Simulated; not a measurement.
# KSi2Pb2O: a short molecular-dynamics run, part 2 of 2

Aim: set KSi2Pb2O (a defect cell, 6 atoms, not relaxed) in motion for 60 steps of 1 fs under a Langevin thermostat and barostat at 900 K and 1 GPa, and see how temperature, energy and positions respond.

DFT PBE, plane waves, PAW, scalar-relativistic, no spin polarisation. The steps go on from the part before.

## (3) More of the same log

Output, continued:

```text
md step    14: t =    14.00 fs  T =   695.3 K  F+E_penalty+E_count = -27187.52530702 eV  E_kin = 0.539246 eV  conserved = -27185.78510154 eV  P_inst = -2.9867 GPa  V = 203.6702 Å³  selection 1  (6 SCF iters)
md step    15: t =    15.00 fs  T =   715.2 K  F+E_penalty+E_count = -27187.54593759 eV  E_kin = 0.554691 eV  conserved = -27185.78512121 eV  P_inst = -2.8202 GPa  V = 202.5524 Å³  selection 1  (6 SCF iters)
md step    16: t =    16.00 fs  T =   678.7 K  F+E_penalty+E_count = -27187.56554428 eV  E_kin = 0.526366 eV  conserved = -27185.78510553 eV  P_inst = -2.6713 GPa  V = 201.4030 Å³  selection 1  (5 SCF iters)
md step    17: t =    17.00 fs  T =   749.4 K  F+E_penalty+E_count = -27187.58273266 eV  E_kin = 0.581192 eV  conserved = -27185.78519994 eV  P_inst = -2.4643 GPa  V = 200.2151 Å³  selection 1  (6 SCF iters)
md step    18: t =    18.00 fs  T =   775.1 K  F+E_penalty+E_count = -27187.59808135 eV  E_kin = 0.601110 eV  conserved = -27185.78521398 eV  P_inst = -2.2583 GPa  V = 198.9729 Å³  selection 1  (6 SCF iters)
md step    19: t =    19.00 fs  T =   711.5 K  F+E_penalty+E_count = -27187.61077948 eV  E_kin = 0.551789 eV  conserved = -27185.78519304 eV  P_inst = -2.0838 GPa  V = 197.7473 Å³  selection 1  (6 SCF iters)
md step    20: t =    20.00 fs  T =   798.4 K  F+E_penalty+E_count = -27187.62081620 eV  E_kin = 0.619195 eV  conserved = -27185.78521826 eV  P_inst = -1.8404 GPa  V = 196.5479 Å³  selection 1  (8 SCF iters)
md step    21: t =    21.00 fs  T =   642.2 K  F+E_penalty+E_count = -27187.62896271 eV  E_kin = 0.498030 eV  conserved = -27185.78512824 eV  P_inst = -1.7068 GPa  V = 195.3860 Å³  selection 2  (11 SCF iters)
md step    22: t =    22.00 fs  T =   623.2 K  F+E_penalty+E_count = -27187.63406260 eV  E_kin = 0.483362 eV  conserved = -27185.78514906 eV  P_inst = -1.5130 GPa  V = 194.2506 Å³  selection 2  (8 SCF iters)
md step    23: t =    23.00 fs  T =   694.7 K  F+E_penalty+E_count = -27187.63453116 eV  E_kin = 0.538808 eV  conserved = -27185.78528316 eV  P_inst = -1.2457 GPa  V = 193.0597 Å³  selection 2  (7 SCF iters)
md step    24: t =    24.00 fs  T =   670.6 K  F+E_penalty+E_count = -27187.63083185 eV  E_kin = 0.520060 eV  conserved = -27185.78524467 eV  P_inst = -1.0015 GPa  V = 191.8289 Å³  selection 2  (6 SCF iters)
md step    25: t =    25.00 fs  T =   622.4 K  F+E_penalty+E_count = -27187.62465482 eV  E_kin = 0.482726 eV  conserved = -27185.78523403 eV  P_inst = -0.7714 GPa  V = 190.6035 Å³  selection 2  (6 SCF iters)
md step    26: t =    26.00 fs  T =   577.0 K  F+E_penalty+E_count = -27187.61617852 eV  E_kin = 0.447465 eV  conserved = -27185.78521252 eV  P_inst = -0.5373 GPa  V = 189.3826 Å³  selection 2  (6 SCF iters)
md step    27: t =    27.00 fs  T =   605.0 K  F+E_penalty+E_count = -27187.60458929 eV  E_kin = 0.469223 eV  conserved = -27185.78525774 eV  P_inst = -0.2621 GPa  V = 188.1534 Å³  selection 2  (6 SCF iters)
md step    28: t =    28.00 fs  T =   553.4 K  F+E_penalty+E_count = -27187.59033191 eV  E_kin = 0.429220 eV  conserved = -27185.78518956 eV  P_inst = -0.0171 GPa  V = 186.9215 Å³  selection 2  (6 SCF iters)
md step    29: t =    29.00 fs  T =   616.5 K  F+E_penalty+E_count = -27187.57281931 eV  E_kin = 0.478109 eV  conserved = -27185.78519520 eV  P_inst = 0.2836 GPa  V = 185.7237 Å³  selection 2  (6 SCF iters)
md step    30: t =    30.00 fs  T =   562.4 K  F+E_penalty+E_count = -27187.55241009 eV  E_kin = 0.436201 eV  conserved = -27185.78509818 eV  P_inst = 0.5252 GPa  V = 184.5779 Å³  selection 2  (8 SCF iters)
md step    31: t =    31.00 fs  T =   501.3 K  F+E_penalty+E_count = -27187.53251373 eV  E_kin = 0.388789 eV  conserved = -27185.78506164 eV  P_inst = 0.7436 GPa  V = 183.4869 Å³  selection 2  (6 SCF iters)
md step    32: t =    32.00 fs  T =   533.8 K  F+E_penalty+E_count = -27187.51313047 eV  E_kin = 0.413994 eV  conserved = -27185.78505784 eV  P_inst = 1.0067 GPa  V = 182.3867 Å³  selection 2  (5 SCF iters)
md step    33: t =    33.00 fs  T =   558.8 K  F+E_penalty+E_count = -27187.49225825 eV  E_kin = 0.433348 eV  conserved = -27185.78504649 eV  P_inst = 1.2742 GPa  V = 181.2880 Å³  selection 2  (6 SCF iters)
md step    34: t =    34.00 fs  T =   534.5 K  F+E_penalty+E_count = -27187.47099696 eV  E_kin = 0.414502 eV  conserved = -27185.78500051 eV  P_inst = 1.5055 GPa  V = 180.2690 Å³  selection 2  (6 SCF iters)
md step    35: t =    35.00 fs  T =   614.6 K  F+E_penalty+E_count = -27187.45006482 eV  E_kin = 0.476664 eV  conserved = -27185.78501475 eV  P_inst = 1.7624 GPa  V = 179.3463 Å³  selection 2  (6 SCF iters)
md step    36: t =    36.00 fs  T =   579.4 K  F+E_penalty+E_count = -27187.42978919 eV  E_kin = 0.449397 eV  conserved = -27185.78493104 eV  P_inst = 1.9386 GPa  V = 178.4916 Å³  selection 3  (11 SCF iters)
md step    37: t =    37.00 fs  T =   644.6 K  F+E_penalty+E_count = -27187.41410829 eV  E_kin = 0.499949 eV  conserved = -27185.78491088 eV  P_inst = 2.1182 GPa  V = 177.6992 Å³  selection 3  (8 SCF iters)
md step    38: t =    38.00 fs  T =   638.3 K  F+E_penalty+E_count = -27187.40526194 eV  E_kin = 0.495001 eV  conserved = -27185.78486470 eV  P_inst = 2.2244 GPa  V = 176.9868 Å³  selection 3  (7 SCF iters)
md step    39: t =    39.00 fs  T =   659.3 K  F+E_penalty+E_count = -27187.40180459 eV  E_kin = 0.511336 eV  conserved = -27185.78491540 eV  P_inst = 2.3167 GPa  V = 176.3138 Å³  selection 3  (6 SCF iters)
md step    40: t =    40.00 fs  T =   696.2 K  F+E_penalty+E_count = -27187.39968085 eV  E_kin = 0.539946 eV  conserved = -27185.78492717 eV  P_inst = 2.4100 GPa  V = 175.6060 Å³  selection 3  (8 SCF iters)
md step    41: t =    41.00 fs  T =   728.3 K  F+E_penalty+E_count = -27187.39930663 eV  E_kin = 0.564804 eV  conserved = -27185.78496169 eV  P_inst = 2.4878 GPa  V = 174.8815 Å³  selection 3  (5 SCF iters)
md step    42: t =    42.00 fs  T =   694.3 K  F+E_penalty+E_count = -27187.40244532 eV  E_kin = 0.538474 eV  conserved = -27185.78489151 eV  P_inst = 2.5084 GPa  V = 174.2089 Å³  selection 3  (6 SCF iters)
md step    43: t =    43.00 fs  T =   664.4 K  F+E_penalty+E_count = -27187.40677029 eV  E_kin = 0.515291 eV  conserved = -27185.78483968 eV  P_inst = 2.5302 GPa  V = 173.5349 Å³  selection 3  (6 SCF iters)
md step    44: t =    44.00 fs  T =   610.9 K  F+E_penalty+E_count = -27187.41118932 eV  E_kin = 0.473786 eV  conserved = -27185.78481673 eV  P_inst = 2.5421 GPa  V = 172.8770 Å³  selection 3  (6 SCF iters)
md step    45: t =    45.00 fs  T =   637.1 K  F+E_penalty+E_count = -27187.41890105 eV  E_kin = 0.494135 eV  conserved = -27185.78486680 eV  P_inst = 2.5732 GPa  V = 172.2952 Å³  selection 3  (6 SCF iters)
md step    46: t =    46.00 fs  T =   660.1 K  F+E_penalty+E_count = -27187.42849496 eV  E_kin = 0.511912 eV  conserved = -27185.78481600 eV  P_inst = 2.5987 GPa  V = 171.7274 Å³  selection 3  (6 SCF iters)
md step    47: t =    47.00 fs  T =   749.5 K  F+E_penalty+E_count = -27187.44111368 eV  E_kin = 0.581314 eV  conserved = -27185.78483858 eV  P_inst = 2.6546 GPa  V = 171.1546 Å³  selection 3  (6 SCF iters)
md step    48: t =    48.00 fs  T =   689.2 K  F+E_penalty+E_count = -27187.45864083 eV  E_kin = 0.534522 eV  conserved = -27185.78482563 eV  P_inst = 2.6169 GPa  V = 170.6313 Å³  selection 3  (6 SCF iters)
md step    49: t =    49.00 fs  T =   795.3 K  F+E_penalty+E_count = -27187.47798886 eV  E_kin = 0.616777 eV  conserved = -27185.78484267 eV  P_inst = 2.6541 GPa  V = 170.1203 Å³  selection 3  (5 SCF iters)
md step    50: t =    50.00 fs  T =   932.5 K  F+E_penalty+E_count = -27187.49885947 eV  E_kin = 0.723220 eV  conserved = -27185.78487144 eV  P_inst = 2.7086 GPa  V = 169.5996 Å³  selection 3  (8 SCF iters)
md step    51: t =    51.00 fs  T =   998.1 K  F+E_penalty+E_count = -27187.52062088 eV  E_kin = 0.774108 eV  conserved = -27185.78488602 eV  P_inst = 2.7241 GPa  V = 169.0912 Å³  selection 3  (6 SCF iters)
md step    52: t =    52.00 fs  T =  1070.0 K  F+E_penalty+E_count = -27187.54351115 eV  E_kin = 0.829852 eV  conserved = -27185.78494295 eV  P_inst = 2.7330 GPa  V = 168.5843 Å³  selection 3  (6 SCF iters)
md step    53: t =    53.00 fs  T =  1172.3 K  F+E_penalty+E_count = -27187.57082761 eV  E_kin = 0.909171 eV  conserved = -27185.78512522 eV  P_inst = 2.7353 GPa  V = 168.0552 Å³  selection 3  (6 SCF iters)
md step    54: t =    54.00 fs  T =  1180.1 K  F+E_penalty+E_count = -27187.60076984 eV  E_kin = 0.915240 eV  conserved = -27185.78519187 eV  P_inst = 2.6677 GPa  V = 167.5394 Å³  selection 3  (5 SCF iters)
md step    55: t =    55.00 fs  T =  1232.4 K  F+E_penalty+E_count = -27187.62879026 eV  E_kin = 0.955791 eV  conserved = -27185.78522430 eV  P_inst = 2.6092 GPa  V = 167.0809 Å³  selection 3  (5 SCF iters)
md step    56: t =    56.00 fs  T =  1122.8 K  F+E_penalty+E_count = -27187.65246157 eV  E_kin = 0.870798 eV  conserved = -27185.78510972 eV  P_inst = 2.4792 GPa  V = 166.6629 Å³  selection 3  (6 SCF iters)
md step    57: t =    57.00 fs  T =  1164.3 K  F+E_penalty+E_count = -27187.67241790 eV  E_kin = 0.902964 eV  conserved = -27185.78507709 eV  P_inst = 2.4318 GPa  V = 166.2592 Å³  selection 3  (6 SCF iters)
md step    58: t =    58.00 fs  T =  1285.3 K  F+E_penalty+E_count = -27187.68971634 eV  E_kin = 0.996819 eV  conserved = -27185.78512415 eV  P_inst = 2.4196 GPa  V = 165.8413 Å³  selection 3  (6 SCF iters)
md step    59: t =    59.00 fs  T =  1366.2 K  F+E_penalty+E_count = -27187.70467441 eV  E_kin = 1.059586 eV  conserved = -27185.78513805 eV  P_inst = 2.3898 GPa  V = 165.4134 Å³  selection 3  (6 SCF iters)
[... 12 lines left out ...]
md step    60: t =    60.00 fs  T =  1401.5 K  F+E_penalty+E_count = -27187.71724791 eV  E_kin = 1.086929 eV  conserved = -27185.78515224 eV  P_inst = 2.3446 GPa  V = 164.9788 Å³  selection 3  (7 SCF iters)
Basis set: ecut = 420 eV, 3217 PW (Γ), exchange–correlation on 72×72×96 points (8 copies of the dense FFT grid, shifted against one another)
Initial wavefunctions: pseudopotential atomic-orbital guess (no wavefunctions were taken with the density)
iter 1 solved again at ethr=5.44e-7 eV; its pass at ethr=3.10e-3 eV (dr2=2.78e-4 eV) is discarded
SCF iter   1: F=—  HF=-27187.717282 eV  |F-HF|=—  |Δ(HF+E_count)|=         —  Δρ=5.53e-6  dr2=1.23e-8  ethr=5.44e-7  ⟨swp⟩=3.0  Hψ=2404  notcnv=0
eigensolver tolerance schedule: the retry pair's looser diagonalisation over-reported the residual by 22641.02 of it (diagonalisation noise at an unbounded share of the residual, at the tolerance the schedule requests for it); recorded, not acted on — ethr = c·dr2/N_el stays at c = 1.0e-1
preconditioner: auto → LDOS  [metal: Δε(μ)=0.009 eV  Ē_g=13.864 eV  σ=0.100 eV  W_gap=0.05  n_scr=22 (ndim 8)  ℏωp=20.2 eV  f_vac=0.070  D(μ)=4.20/eV (n_scr^D=22)  β→1.0]
SCF iter   2: F=—  HF=-27187.717339 eV  |F-HF|=—  |Δ(HF+E_count)|=   5.72e-5  Δρ=4.34e-6  dr2=1.55e-8  ethr=2.40e-11  ⟨swp⟩=4.1  Hψ=928  notcnv=0
SCF iter   3: F=-27187.717339 eV  HF=-27187.717339 eV  |F-HF|=1.36e-9  |Δ(HF+E_count)|=   4.17e-9  Δρ=2.08e-6  dr2=2.63e-9  ethr=1.18e-11  ⟨swp⟩=3.1  Hψ=1301  notcnv=0
SCF 62 converged in 3 iterations: F = -27187.717339 eV  dr2 = 2.63e-9
SCF converged after 3 iterations
Free energy (F): -27187.717339 eV
Harris-Foulkes:  -27187.717339 eV  (|F-HF|=1.36e-9)
Internal energy: -27187.696324 eV  (E = F + TS)
E sigma→0 (E₀):  -27187.706832 eV
Entropy (-TS):   -0.021015 eV (-3.503 meV/atom)
Fermi energy:    6.683788 eV
--- Per-component energies (eV) ---
  E_band       = -296.330649
  E_kinetic    = 1085.334234
  E_local      = -3980.428777  (includes V_loc(G=0)·N_el)
  E_nonlocal   = 812.113669
  E_hartree    = 1570.143505
  E_xc         = -758.701306
  E_vxc        = -614.421796  (∫ρ·V_xc dr)
  E_paw        = -22776.044486  (= ΣΔE_a)
  E_vpaw       = -739.217384  (= ΣTr[D̂ρ^β])
  E_aug_tail   = 0.002528  (compensation charges beyond the density's cutoff)
  E_ewald      = -3140.115691
  E_smearing   = -0.021015  (= −TS)
  E_closure    = 0.000000  (closes the sum)
  Σ components = -27187.717339   (vs F -27187.717339, Δ=0.00e0)
--- Forces (eV/Å), atoms counted from 1 ---
  atom   1  Si     0.07687487    -1.23791799    -0.01749671
  atom   2  Si     0.10384049    -0.49218163     0.06274796
  atom   3  O     -0.11417797     0.20259636    -0.00833698
  atom   4  K     -0.05150365     1.04835077     0.42764631
  atom   5  Pb    -0.48954743     0.63821169    -0.49350486
  atom   6  Pb     0.47451090    -0.15906464     0.02896443
  max |Σ_I F_I| component: 2.01e-5 eV/Å
--- Stress (GPa, compression-positive) ---
        1.427678      -0.534647       0.289646
       -0.534647       2.976697       0.763819
        0.289646       0.763819       0.517702
  P = ⅓ Tr σ = 1.6407 GPa (16.407 kbar)
--- MD trajectory: 60 steps, t = 0.0 → 60.0 fs ---
  final state: T = 1401.5 K   F+E_penalty+E_count = -27187.71724791 eV   E_kin = 1.086929 eV
  conserved energy: peak-to-peak 4.083e-4 eV (6.805e-5 eV/atom) at the most on one of 3 selections of grids, which stood over 24.0 fs
  cell: V = 164.9788 Å³ at the end; means of 61 rows, the approach among them: V = 187.4080 Å³, P_inst = -0.1420 GPa
  mean static stress (GPa): xx -1.5200  yy 0.7528  zz -0.6703  yz 0.8703  xz 0.0980  xy -0.0918
  the result is of one more SCF, on plane waves selected at the last cell: its energy does not rank with the rows'
```

Run time: 94 s. Hardware: 2 threads of AMD EPYC 9R14 (Zen 4), shared host; peak memory 0.56 GiB.

## (4) The trajectory

The trajectory, every 3 steps (energies from step 0); msd is the mean square displacement from the start, the centre of mass held:

| time (fs) | T (K) | potential energy change (meV/atom) | conserved energy change (meV/atom) | volume (Å³/atom) | pressure (GPa) | msd Si (Å²) | msd K (Å²) | msd O (Å²) | msd Pb (Å²) |
| --- | --- | --- | --- | --- | --- | --- | --- | --- | --- |
| 0.0 | 750 | 0.0 | 0.00 | 35.76 | -4.3 | 0.000 | 0.000 | 0.000 | 0.000 |
| 3.0 | 634 | -1.9 | 0.00 | 35.61 | -4.2 | 0.001 | 0.001 | 0.000 | 0.000 |
| 6.0 | 674 | -8.7 | -0.01 | 35.28 | -4.0 | 0.003 | 0.002 | 0.001 | 0.000 |
| 9.0 | 619 | -20.0 | -0.02 | 34.81 | -3.7 | 0.007 | 0.005 | 0.003 | 0.000 |
| 12.0 | 653 | -32.5 | -0.03 | 34.29 | -3.3 | 0.012 | 0.009 | 0.004 | 0.000 |
| 15.0 | 715 | -42.8 | -0.03 | 33.76 | -2.8 | 0.018 | 0.015 | 0.005 | 0.000 |
| 18.0 | 775 | -51.5 | -0.05 | 33.16 | -2.3 | 0.024 | 0.024 | 0.007 | 0.001 |
| 21.0 | 642 | -56.6 | -0.03 | 32.56 | -1.7 | 0.032 | 0.035 | 0.010 | 0.001 |
| 24.0 | 671 | -56.9 | -0.05 | 31.97 | -1.0 | 0.040 | 0.046 | 0.011 | 0.001 |
| 27.0 | 605 | -52.5 | -0.05 | 31.36 | -0.3 | 0.049 | 0.058 | 0.013 | 0.001 |
| 30.0 | 562 | -43.8 | -0.03 | 30.76 | 0.5 | 0.059 | 0.069 | 0.014 | 0.001 |
| 33.0 | 559 | -33.8 | -0.02 | 30.21 | 1.3 | 0.066 | 0.077 | 0.017 | 0.002 |
| 36.0 | 579 | -23.4 | 0.00 | 29.75 | 1.9 | 0.073 | 0.083 | 0.022 | 0.002 |
| 39.0 | 659 | -18.7 | 0.00 | 29.39 | 2.3 | 0.078 | 0.087 | 0.032 | 0.003 |
| 42.0 | 694 | -18.8 | 0.01 | 29.03 | 2.5 | 0.079 | 0.088 | 0.045 | 0.004 |
| 45.0 | 637 | -21.6 | 0.01 | 28.72 | 2.6 | 0.080 | 0.085 | 0.059 | 0.005 |
| 48.0 | 689 | -28.2 | 0.02 | 28.44 | 2.6 | 0.079 | 0.078 | 0.074 | 0.006 |
| 51.0 | 998 | -38.5 | 0.01 | 28.18 | 2.7 | 0.078 | 0.070 | 0.090 | 0.007 |
| 54.0 | 1180 | -51.9 | -0.04 | 27.92 | 2.7 | 0.077 | 0.060 | 0.106 | 0.008 |
| 57.0 | 1164 | -63.8 | -0.02 | 27.71 | 2.4 | 0.076 | 0.050 | 0.122 | 0.009 |
| 60.0 | 1401 | -71.3 | -0.04 | 27.50 | 2.3 | 0.077 | 0.041 | 0.141 | 0.010 |

time (fs), T (K) and a bar:
```
      0.0        750 ########
      3.0        634 ####
      5.0        617 ####
      8.0        669 ######
     10.0        564 ##
     13.0        676 ######
     16.0        679 ######
     18.0        775 #########
     21.0        642 #####
     23.0        695 ######
     26.0        577 ###
     29.0        616 ####
     31.0        501 
     34.0        534 #
     37.0        645 #####
     39.0        659 #####
     42.0        694 ######
     44.0        611 ####
     47.0        750 ########
     50.0        933 ##############
     52.0       1070 ###################
     55.0       1232 ########################
     57.0       1164 ######################
     60.0       1401 ##############################
```

## (5) Snapshots as a file

Extended XYZ, with forces in eV/Å:

```xyz
6
Lattice="2.846 4.841 0.014 -2.861 4.850 0.030 -0.021 0.034 7.588" Properties=species:S:1:pos:R:3:forces:R:3 pbc="T T T" time_fs=8.0 T=669 dE=-0.0955
Si    2.748    5.048    1.999    0.290   -0.213    0.905
Si    2.683    4.774    5.657    0.399    0.402   -0.806
O     0.046    0.226    3.945   -0.544   -0.347   -0.363
K     0.004    3.078    3.681   -0.063    0.215    0.063
Pb    0.070    3.251    7.487   -0.065   -0.047    0.176
Pb    0.071    6.464    0.137   -0.016   -0.010    0.025
6
Lattice="2.813 4.785 0.014 -2.827 4.793 0.029 -0.021 0.034 7.499" Properties=species:S:1:pos:R:3:forces:R:3 pbc="T T T" time_fs=15.0 T=715 dE=-0.2566
Si    2.688    5.051    1.986    0.357   -0.470    0.690
Si    2.648    4.757    5.557    0.359    0.190   -0.209
O     0.064    0.206    3.866   -0.563   -0.141   -0.752
K    -0.021    2.978    3.633   -0.055    0.456    0.132
Pb    0.074    3.205    7.394   -0.061   -0.027    0.124
Pb    0.068    6.387    0.140   -0.037   -0.008    0.014
6
Lattice="2.774 4.718 0.014 -2.788 4.726 0.029 -0.021 0.033 7.395" Properties=species:S:1:pos:R:3:forces:R:3 pbc="T T T" time_fs=22.0 T=623 dE=-0.3447
Si    2.624    5.030    1.977    0.366   -0.787    0.207
Si    2.606    4.722    5.448    0.279   -0.029    0.441
O     0.059    0.173    3.770   -0.501   -0.016   -0.954
K    -0.058    2.863    3.573   -0.042    0.832    0.261
Pb    0.079    3.155    7.289   -0.061   -0.011    0.037
Pb    0.063    6.290    0.146   -0.042    0.011    0.008
6
Lattice="2.727 4.639 0.014 -2.741 4.647 0.029 -0.020 0.033 7.270" Properties=species:S:1:pos:R:3:forces:R:3 pbc="T T T" time_fs=30.0 T=562 dE=-0.2630
Si    2.565    4.998    1.969    0.265   -1.187   -0.746
Si    2.555    4.663    5.336    0.145   -0.257    1.347
O     0.029    0.140    3.679   -0.297   -0.044   -1.039
K    -0.093    2.745    3.496   -0.030    1.418    0.497
Pb    0.086    3.085    7.166   -0.100    0.071   -0.097
Pb    0.049    6.173    0.149    0.017    0.000    0.037
6
Lattice="2.689 4.574 0.013 -2.703 4.582 0.028 -0.020 0.032 7.169" Properties=species:S:1:pos:R:3:forces:R:3 pbc="T T T" time_fs=38.0 T=638 dE=-0.1159
Si    2.535    4.972    1.937    0.142   -1.450   -1.774
Si    2.520    4.567    5.241    0.093   -0.349    1.626
O    -0.017    0.092    3.579   -0.170   -0.195   -0.425
K    -0.120    2.668    3.430   -0.034    1.837    0.761
Pb    0.095    3.021    7.064   -0.185    0.222   -0.253
Pb    0.034    6.078    0.156    0.155   -0.065    0.065
6
Lattice="2.665 4.534 0.013 -2.679 4.541 0.028 -0.020 0.032 7.105" Properties=species:S:1:pos:R:3:forces:R:3 pbc="T T T" time_fs=45.0 T=637 dE=-0.1295
Si    2.531    4.934    1.881    0.107   -1.429   -2.104
Si    2.490    4.487    5.204    0.152   -0.332    0.803
O    -0.054    0.040    3.488   -0.198   -0.321    0.752
K    -0.127    2.636    3.392   -0.042    1.828    0.850
Pb    0.105    2.976    6.997   -0.275    0.368   -0.367
Pb    0.024    6.008    0.175    0.255   -0.114    0.066
6
Lattice="2.646 4.501 0.013 -2.659 4.508 0.028 -0.020 0.032 7.054" Properties=species:S:1:pos:R:3:forces:R:3 pbc="T T T" time_fs=52.0 T=1070 dE=-0.2541
Si    2.528    4.868    1.799    0.109   -1.302   -1.542
Si    2.490    4.432    5.164    0.155   -0.386    0.409
O    -0.081   -0.012    3.418   -0.199   -0.199    0.819
K    -0.110    2.627    3.378   -0.039    1.541    0.705
Pb    0.109    2.932    6.944   -0.352    0.523   -0.438
Pb    0.019    5.951    0.197    0.327   -0.177    0.048
6
Lattice="2.627 4.468 0.013 -2.640 4.476 0.028 -0.019 0.032 7.003" Properties=species:S:1:pos:R:3:forces:R:3 pbc="T T T" time_fs=60.0 T=1401 dE=-0.4279
Si    2.535    4.762    1.676    0.077   -1.238   -0.017
Si    2.485    4.387    5.132    0.104   -0.492    0.063
O    -0.136   -0.093    3.382   -0.114    0.203   -0.008
K    -0.092    2.640    3.363   -0.052    1.048    0.428
Pb    0.118    2.884    6.893   -0.490    0.638   -0.494
Pb    0.021    5.888    0.225    0.475   -0.159    0.029
```

## (6) Outcome

This closing draws on all 2 parts. Changes of volume or cell count from the first structure of part 1.

```
                              quantity                                    value
                                length                         60 steps of 1 fs
      temperature, first and last step                           750 and 1401 K
              temperature, second half           mean 828 K, from 501 to 1401 K
         potential energy, second half              -36 meV/atom from the start
largest change of the conserved energy                            0.06 meV/atom
           volume, first and last step                  35.76 and 27.50 Å³/atom
 mean square displacement, second half  Si 0.075, K 0.073, O 0.065, Pb 0.005 Å²
```

Against a set 900 K the second half averages 828 K, going from 562 to 1401 K over that half. The conserved energy strays from its start by at most 0.06 meV/atom, under 0.1 % of the mean kinetic energy, so a step of 1 fs is short enough over this time. The farthest move is 0.38 Å, against a mean nearest distance of 2.5 Å at the start: no atom has changed site so far. The volume changes by -23.1 % from first to last step, and is still moving at the end, so it is no equilibrium value. 60 fs on 6 atoms is far too short and small for converged averages.
